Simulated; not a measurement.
# Al3SbN2: the cost of one run

Program: an electronic-structure code. Level of theory: reference: DFT, HSE06, plane waves, PAW. These are calculated values, not measurements.

## Step 1: The starting structure

The structure is trigonal, space group P3m1 (No. 156). Conventional cell: a = 3.091 Å, b = 3.091 Å, c = 11.485 Å, α = 90.00°, β = 90.00°, γ = 120.00°. N (site symmetry 3m) has 4 Al at 1.88 to 1.92 Å as nearest neighbours. Around N (site symmetry 3m) lie 4 Al at 1.89 to 1.91 Å. Sb (site symmetry 3m) is surrounded by 1 Al at 2.74 Å and 6 Sb at 3.09 Å. Around Al (site symmetry 3m) lie 4 N at 1.88 to 1.91 Å. Al (site symmetry 3m) is surrounded by 3 N at 1.89 Å. Al (site symmetry 3m) has 1 N at 1.92 Å as nearest neighbours.

Coordinates:

```
CELL_PARAMETERS angstrom
3.09103 0.00000 0.00000
-1.54552 2.67691 0.00000
0.00000 0.00000 11.48484
ATOMIC_POSITIONS crystal
N 0.00000 0.00000 0.06077
N 0.33333 0.66667 0.27854
Sb 0.66667 0.33333 0.57164
Al 0.33333 0.66667 0.11255
Al 0.66667 0.33333 0.33284
Al 0.00000 0.00000 0.89367
```

## Step 2: The reference run

File input.yaml:

```yaml
crystal:
  lattice:
    - [3.091032049, 0.0, 0.0]
    - [-1.5455160245, 2.6769122783, 0.0]
    - [0.0, 0.0, 11.4848391573]
  atoms:
    - { symbol: "N", position: [0.0, 0.0, 0.0607721639] }
    - { symbol: "N", position: [0.3333333333, 0.6666666667, 0.2785413877] }
    - { symbol: Sb, position: [0.6666666667, 0.3333333333, 0.5716357994] }
    - { symbol: Al, position: [0.3333333333, 0.6666666667, 0.1125479326] }
    - { symbol: Al, position: [0.6666666667, 0.3333333333, 0.3328370115] }
    - { symbol: Al, position: [0.0, 0.0, 0.893665705] }
kpoints:
  mp_grid: { grid: [6, 6, 2] }
hamiltonian:
  xc: hse06
scf:
  occupations: { method: fermi_dirac, width: 0.02 }
  n_extra_bands: 5
output:
  forces: true
  stress: true
  eigenvalues: true
```

Launch:

```
$ dft run input.yaml --threads 4 --pin off --max-ram 4608MiB --backend cpu --events-out ev --progress --plain --runs-dir out
```

**Question.** How long does this run take on 4 threads of Arm Neoverse N1, shared host, and how much memory does it need?

About 46 s, with a peak of 1.6 GiB.
